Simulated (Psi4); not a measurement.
# TiF4 (SMILES [F][Ti]([F])([F])[F]): a chain of runs, part 2 of 2

Psi4 1.11. Earlier steps stand in the parts before.

## (3) Vibrational wavenumbers at HF-3c/MINIX (run 2)

The input, job.in:

```
memory 1600 mb

molecule {
  F
  Ti 1 r2
  F 2 r3 1 a3
  F 2 r4 3 a4 1 d4
  F 2 r5 3 a5 1 d5

  r2 = 1.710105
  r3 = 1.710104
  a3 = 109.4704
  r4 = 1.710104
  a4 = 109.47244
  d4 = 119.99958
  r5 = 1.710104
  a5 = 109.47324
  d5 = -120.00255
  symmetry c1
}

set {
  t 600.0
  rotational_symmetry_number 12
  scf_type pk
}

frequencies('hf-3c')
```

Started as:

```
$ psi4 -i job.in -o job.out -n 1
```

job.out:

```text
Psi4 1.11 release

gradient() will perform analytic gradient computation.

   => Loading Basis Set <=

    Name: MINIX
    Role: ORBITAL
    Keyword: BASIS

   => HF3C: Empirical Dispersion <=

        s6 =       1.000000
        s8 =       0.877700
        a1 =       0.417100
        a2 =       2.914900

         ---------------------------------------------------------
                                   SCF
                              RHF Reference
                        1 Threads,   1525 MiB Core
         ---------------------------------------------------------

  ==> Geometry <==

    Molecular point group: c1
    Full point group: C1

    Geometry (in Angstrom), charge = 0, multiplicity = 1:

       Center              X                  Y                   Z               Mass
    ------------   -----------------  -----------------  -----------------  -----------------
         F            0.000007462247    -0.000011245486    -1.710105363240    18.998403162730
         TI           0.000007462247    -0.000011245486    -0.000000363240    47.947941980000
         F            0.000007462247    -1.612320923044     0.570011210739    18.998403162730
         F           -1.396282009640     0.806158263619     0.570019043538    18.998403162730
         F            1.396248252017     0.806202286135     0.570076025703    18.998403162730

  Running in c1 symmetry.

  Rotational constants: A =      0.11378  B =      0.11378  C =      0.11378 [cm^-1]
  Rotational constants: A =   3411.12782  B =   3411.02013  C =   3410.95751 [MHz]
  Nuclear repulsion =  337.171473655075999

  Charge       = 0
  Multiplicity = 1
  Electrons    = 58
  Nalpha       = 29
  Nbeta        = 29

  ==> Algorithm <==

  SCF Algorithm Type is PK.
  DIIS enabled.
  MOM disabled.
  Fractional occupation disabled.
  Guess Type is SAD.
  Energy threshold   = 1.00e-08
  Density threshold  = 1.00e-08
  Integral threshold = 1.00e-12

  ==> Primary Basis <==

  Basis Set: MINIX
    Blend: MINIX
    Number of shells: 21
    Number of basis functions: 41
    Number of Cartesian functions: 43
    Spherical Harmonics?: true
    Max angular momentum: 2

  ==> Integral Setup <==

  Using in-core PK algorithm.
   Calculation information:
      Number of atoms:                   5
      Number of AO shells:              21
      Number of primitives:             63
      Number of atomic orbitals:        43
      Number of basis functions:        41

      Integral cutoff                 1.00e-12
      Number of threads:                 1

  Performing in-core PK
  Using 742182 doubles for integral storage.
  We computed 22779 shell quartets total.
  Whereas there are 26796 unique shell quartets.

  ==> DiskJK: Disk-Based J/K Matrices <==

    J tasked:                  Yes
    K tasked:                  Yes
    wK tasked:                  No
    Memory [MiB]:             1144
    Schwarz Cutoff:          1E-12

  Minimum eigenvalue in the overlap matrix is 1.0335699463E-01.
  Reciprocal condition number of the overlap matrix is 4.2318382422E-02.
    Using symmetric orthogonalization.

  ==> Pre-Iterations <==

  SCF Guess: Superposition of Atomic Densities via on-the-fly atomic UHF (no occupation information).

   -------------------------
    Irrep   Nso     Nmo
   -------------------------
     A         41      41
   -------------------------
    Total      41      41
   -------------------------

  ==> Iterations <==

                        Total Energy        Delta E     RMS |[F,P]|

   @RHF iter SAD: -1241.09735204333560   -1.24110e+03   0.00000e+00
   @RHF iter   1: -1243.39167518611771   -2.29432e+00   1.42511e-02 DIIS/ADIIS
   @RHF iter   2: -1243.35940873862546    3.22664e-02   2.18265e-02 DIIS/ADIIS
   @RHF iter   3: -1243.75068399001657   -3.91275e-01   7.29211e-04 DIIS/ADIIS
   @RHF iter   4: -1243.75147851480187   -7.94525e-04   2.60655e-04 DIIS/ADIIS
   @RHF iter   5: -1243.75166889158731   -1.90377e-04   7.36363e-05 DIIS
   @RHF iter   6: -1243.75169289430505   -2.40027e-05   1.64844e-05 DIIS
   @RHF iter   7: -1243.75169413534741   -1.24104e-06   1.46907e-06 DIIS
   @RHF iter   8: -1243.75169414027414   -4.92673e-09   2.94126e-07 DIIS
   @RHF iter   9: -1243.75169414041534   -1.41199e-10   8.83688e-08 DIIS
   @RHF iter  10: -1243.75169414043899   -2.36469e-11   1.39682e-08 DIIS
   @RHF iter  11: -1243.75169414043762    1.36424e-12   2.41765e-09 DIIS
  Energy and wave function converged.

  ==> Post-Iterations <==

    Orbital Energies [Eh]
    ---------------------

    Doubly Occupied:

       1A   -183.588991     2A    -25.932254     3A    -25.930185
       4A    -25.930184     5A    -25.930183     6A    -21.748140
       7A    -18.122809     8A    -18.122809     9A    -18.122809
[... 6 lines of this table left out ...]
      28A     -0.568698    29A     -0.568697

    Virtual:

      30A      0.062047    31A      0.097533    32A      0.097536
      33A      0.161535    34A      0.161543    35A      0.161545
      36A      0.315777    37A      0.846237    38A      0.846247
      39A      0.878493    40A      0.878508    41A      0.878513

    Final Occupation by Irrep:
              A
    DOCC [    29 ]
    NA   [    29 ]
    NB   [    29 ]

  @RHF Final Energy: -1243.75169414043762

   => Energetics <=

    Nuclear Repulsion Energy =            337.1714736550759994
    One-Electron Energy =               -2390.1754177521802376
    Two-Electron Energy =                 809.2370054531651249
    Total Energy =                      -1243.7516941404373938

Computation Completed

Properties will be evaluated at   0.000000,   0.000000,   0.000000 [a0]

Properties computed using the SCF density matrix

[... 7 lines left out ...]
 Dipole X            :          0.0000510           -0.0000101            0.0000410
 Dipole Y            :         -0.0000769            0.0000152           -0.0000617
 Dipole Z            :         -0.0000012            0.0000005           -0.0000007
[... 171 lines left out ...]
                        Total Energy        Delta E     RMS |[F,P]|
[... 1 line left out ...]
   @RHF iter SAD: -1241.05499219327703   -1.24105e+03   0.00000e+00
   @RHF iter   1: -1243.38977332499508   -2.33478e+00   1.42685e-02 DIIS/ADIIS
   @RHF iter   2: -1243.35713953057257    3.26338e-02   2.18958e-02 DIIS/ADIIS
   @RHF iter   3: -1243.75069052305821   -3.93551e-01   7.26236e-04 DIIS/ADIIS
   @RHF iter   4: -1243.75147853344811   -7.88010e-04   2.60955e-04 DIIS/ADIIS
   @RHF iter   5: -1243.75166927407872   -1.90741e-04   7.31174e-05 DIIS
   @RHF iter   6: -1243.75169289171959   -2.36176e-05   1.64907e-05 DIIS
   @RHF iter   7: -1243.75169413523486   -1.24352e-06   1.45052e-06 DIIS
   @RHF iter   8: -1243.75169414028687   -5.05202e-09   2.62100e-07 DIIS
   @RHF iter   9: -1243.75169414041602   -1.29148e-10   8.95043e-08 DIIS
   @RHF iter  10: -1243.75169414043694   -2.09184e-11   1.41082e-08 DIIS
   @RHF iter  11: -1243.75169414043557    1.36424e-12   2.48749e-09 DIIS
  Energy and wave function converged.
[... 21 lines left out ...]
    Final Occupation by Irrep:
[... 5 lines left out ...]
  @RHF Final Energy: -1243.75169414043557
[... 3 lines left out ...]
    Nuclear Repulsion Energy =            337.1714736550759994
    One-Electron Energy =               -2390.1754177521811471
    Two-Electron Energy =                 809.2370054531678534
    Total Energy =                      -1243.7516941404355748
[... 14 lines left out ...]
 Dipole X            :          0.0000510           -0.0000101            0.0000409
 Dipole Y            :         -0.0000769            0.0000152           -0.0000617
 Dipole Z            :         -0.0000012            0.0000005           -0.0000007
[... 134 lines left out ...]
    Convergence         =   1.000E-06
[... 40 lines left out ...]
  non-mass-weighted Hessian:       Symmetric? True   Hermitian? True   Lin Dep Dim?  0 (0)
[... 2 lines left out ...]
  mass-weighted Hessian:           Symmetric? True   Hermitian? True   Lin Dep Dim?  0 (0)
[... 9 lines left out ...]
  projected mass-weighted Hessian: Symmetric? True   Hermitian? True   Lin Dep Dim?  6 (6)
[... 26 lines left out ...]
  Vibration                       10                  11                  12
  Freq [cm^-1]                 234.5083            234.5122            855.9105
  Irrep                           A                   A                   A
  Reduced mass [u]             22.3142             22.3140             18.9984
  Force const [mDyne/A]         0.7230              0.7230              8.2002
  Turning point v=0 [a0]        0.1517              0.1517              0.0860
  RMS dev v=0 [a0 u^1/2]        0.5067              0.5067              0.2652
  IR activ [km/mol]            39.1612             39.1591              0.0000
  Char temp [K]                337.4052            337.4108           1231.4647
  ----------------------------------------------------------------------------------
      1   F               -0.14  0.15  0.35   -0.09 -0.48  0.10   -0.00 -0.00  0.50
      2   TI               0.09 -0.10  0.31    0.06  0.32  0.09    0.00 -0.00 -0.00
      3   F               -0.14 -0.34 -0.29   -0.09  0.19 -0.37   -0.00  0.47 -0.17
      4   F               -0.10  0.13 -0.48   -0.37 -0.32 -0.02    0.41 -0.24 -0.17
      5   F                0.14  0.31 -0.35    0.40 -0.20  0.07   -0.41 -0.24 -0.17

  Vibration                       13                  14                  15
  Freq [cm^-1]                 978.6240            978.6306            978.6408
  Irrep                           A                   A                   A
  Reduced mass [u]             24.4068             24.4070             24.4072
  Force const [mDyne/A]        13.7719             13.7722             13.7726
  Turning point v=0 [a0]        0.0710              0.0710              0.0710
  RMS dev v=0 [a0 u^1/2]        0.2480              0.2480              0.2480
  IR activ [km/mol]            214.3981            214.4059            214.4171
  Char temp [K]               1408.0220           1408.0316           1408.0462
  ----------------------------------------------------------------------------------
      1   F               -0.02  0.00  0.27    0.01 -0.01  0.70   -0.00 -0.02 -0.22
      2   TI               0.41 -0.02 -0.15   -0.13  0.14 -0.39    0.07  0.41  0.12
      3   F               -0.02 -0.05  0.02    0.01 -0.44  0.17   -0.00 -0.59  0.20
      4   F               -0.58  0.33  0.24    0.07 -0.04 -0.01    0.25 -0.17 -0.11
      5   F               -0.41 -0.22 -0.15    0.25  0.14  0.12   -0.42 -0.26 -0.17

  ==> Thermochemistry Components <==

  Entropy, S
    Electronic S                             0.000 [cal/(mol K)]        0.000 [J/(mol K)]       0.00000000 [mEh/K] (multiplicity = 1)
    Translational S                         43.832 [cal/(mol K)]      183.393 [J/(mol K)]       0.06985087 [mEh/K] (mol. weight = 123.9416 [u], P = 101325.00 [Pa])
    Rotational S                            23.643 [cal/(mol K)]       98.920 [J/(mol K)]       0.03767680 [mEh/K] (symmetry no. = 12)
    Vibrational S                           19.432 [cal/(mol K)]       81.302 [J/(mol K)]       0.03096629 [mEh/K]
  Total S                                   86.906 [cal/(mol K)]      363.616 [J/(mol K)]       0.13849396 [mEh/K]
  Correction S                               0.000 [cal/(mol K)]        0.000 [J/(mol K)]       0.00000000 [mEh/K]

  Constant volume heat capacity, Cv
    Electronic Cv                            0.000 [cal/(mol K)]        0.000 [J/(mol K)]       0.00000000 [mEh/K]
    Translational Cv                         2.981 [cal/(mol K)]       12.472 [J/(mol K)]       0.00475022 [mEh/K]
    Rotational Cv                            2.981 [cal/(mol K)]       12.472 [J/(mol K)]       0.00475022 [mEh/K]
    Vibrational Cv                          14.965 [cal/(mol K)]       62.615 [J/(mol K)]       0.02384867 [mEh/K]
  Total Cv                                  20.927 [cal/(mol K)]       87.558 [J/(mol K)]       0.03334910 [mEh/K]
  Correction Cv                              0.000 [cal/(mol K)]        0.000 [J/(mol K)]       0.00000000 [mEh/K]

  Constant pressure heat capacity, Cp
    Electronic Cp                            0.000 [cal/(mol K)]        0.000 [J/(mol K)]       0.00000000 [mEh/K]
    Translational Cp                         4.968 [cal/(mol K)]       20.786 [J/(mol K)]       0.00791703 [mEh/K]
    Rotational Cp                            2.981 [cal/(mol K)]       12.472 [J/(mol K)]       0.00475022 [mEh/K]
    Vibrational Cp                          14.965 [cal/(mol K)]       62.615 [J/(mol K)]       0.02384867 [mEh/K]
  Total Cp                                  22.914 [cal/(mol K)]       95.873 [J/(mol K)]       0.03651591 [mEh/K]
  Correction Cp                              0.000 [cal/(mol K)]        0.000 [J/(mol K)]       0.00000000 [mEh/K]

  ==> Thermochemistry Energy Analysis <==

  Raw electronic energy, E_e
  Total E_e, Electronic energy at well bottom                                         -1243.75169414 [Eh]

  Zero-point vibrational energy, ZPVE = Sum_i omega_i / 2,  E_0 = E_e + ZPVE
    Vibrational ZPVE                         6.988 [kcal/mol]       29.236 [kJ/mol]       0.01113534 [Eh]        2443.925 [cm^-1]
  Correction ZPVE to E_e                     6.988 [kcal/mol]       29.236 [kJ/mol]       0.01113534 [Eh]        2443.925 [cm^-1]
  Total E_0, Enthalpy at 0 [K]                                                        -1243.74055880 [Eh]
  *** Absolute enthalpy, not an enthalpy of formation ***

  Thermal (internal) energy, E (includes ZPVE and finite-temperature corrections)
    Electronic contrib to E beyond E_e       0.000 [kcal/mol]        0.000 [kJ/mol]       0.00000000 [Eh]
    Translational contrib to E               1.788 [kcal/mol]        7.483 [kJ/mol]       0.00285013 [Eh]
    Rotational contrib to E                  1.788 [kcal/mol]        7.483 [kJ/mol]       0.00285013 [Eh]
    Vibrational contrib to E                12.769 [kcal/mol]       53.424 [kJ/mol]       0.02034808 [Eh]
  Correction E                              16.346 [kcal/mol]       68.390 [kJ/mol]       0.02604834 [Eh]
  Total E, Thermal (internal) energy at  600.00 [K]                                   -1243.72564580 [Eh]

  Enthalpy, H_trans = E_trans + k_B * T = E_trans + P * V
    Electronic contrib to H beyond E_e       0.000 [kcal/mol]        0.000 [kJ/mol]       0.00000000 [Eh]
    Translational contrib to H               2.981 [kcal/mol]       12.472 [kJ/mol]       0.00475022 [Eh]
    Rotational contrib to H                  1.788 [kcal/mol]        7.483 [kJ/mol]       0.00285013 [Eh]
    Vibrational contrib to H                12.769 [kcal/mol]       53.424 [kJ/mol]       0.02034808 [Eh]
  Correction H                              17.538 [kcal/mol]       73.379 [kJ/mol]       0.02794843 [Eh]
  Total H, Enthalpy at  600.00 [K]                                                    -1243.72374571 [Eh]
  *** Absolute enthalpy, not an enthalpy of formation ***

  Gibbs free energy, G = H - T * S
    Electronic contrib to G beyond E_e       0.000 [kcal/mol]        0.000 [kJ/mol]       0.00000000 [Eh]
    Translational contrib to G             -23.318 [kcal/mol]      -97.564 [kJ/mol]      -0.03716031 [Eh]
    Rotational contrib to G                -12.397 [kcal/mol]      -51.869 [kJ/mol]      -0.01975595 [Eh]
    Vibrational contrib to G                 1.110 [kcal/mol]        4.643 [kJ/mol]       0.00176831 [Eh]
  Correction G                             -34.606 [kcal/mol]     -144.791 [kJ/mol]      -0.05514795 [Eh]
  Total G, Gibbs energy at  600.00 [K]                                                -1243.80684209 [Eh]
  *** Absolute Gibbs energy, not a free energy of formation ***

    Psi4 run time: 0:00:09.31
```

On the terminal:

```text
Warning: used thermodynamics relations inappropriate for low-frequency modes: ['196.2545' '196.2640' '234.5047' '234.5083' '234.5122']
```

Run time: 11 s. Hardware: 1 thread of Intel Xeon 6975P-C (Granite Rapids), shared host; peak memory 0.29 GiB.

## (4) Summary of results

This closing draws on all 2 parts.

| quantity | value |
| --- | --- |
| run 1, HF-3c/MINIX: total energy at the end | -1243.75140 Eh |
| run 1, HF-3c/MINIX: dipole moment | 0.00 D |
| run 1, HF-3c/MINIX: HOMO energy | -15.47 eV |
| run 1, HF-3c/MINIX: LUMO energy | 1.69 eV |
| run 1, HF-3c/MINIX: HOMO–LUMO gap | 17.16 eV |
| run 2, HF-3c/MINIX: total energy | -1243.75169 Eh |
| run 2, HF-3c/MINIX: HOMO energy | -15.48 eV |
| run 2, HF-3c/MINIX: lowest harmonic wavenumber | 196 cm⁻¹ |
| run 2, HF-3c/MINIX: highest harmonic wavenumber | 979 cm⁻¹ |
| run 2, HF-3c/MINIX: zero-point energy | 29.2 kJ/mol |
| run 2, HF-3c/MINIX: ideal-gas entropy at 600 K (symmetry number 12 as used) | 86.9 cal/(mol K) |

What this shows: The optimisation (run 1, HF-3c/MINIX) took 4 steps and changed the energy by -0.083 eV. All 9 modes (run 2, HF-3c/MINIX) are real, so the shape is a minimum at this level.
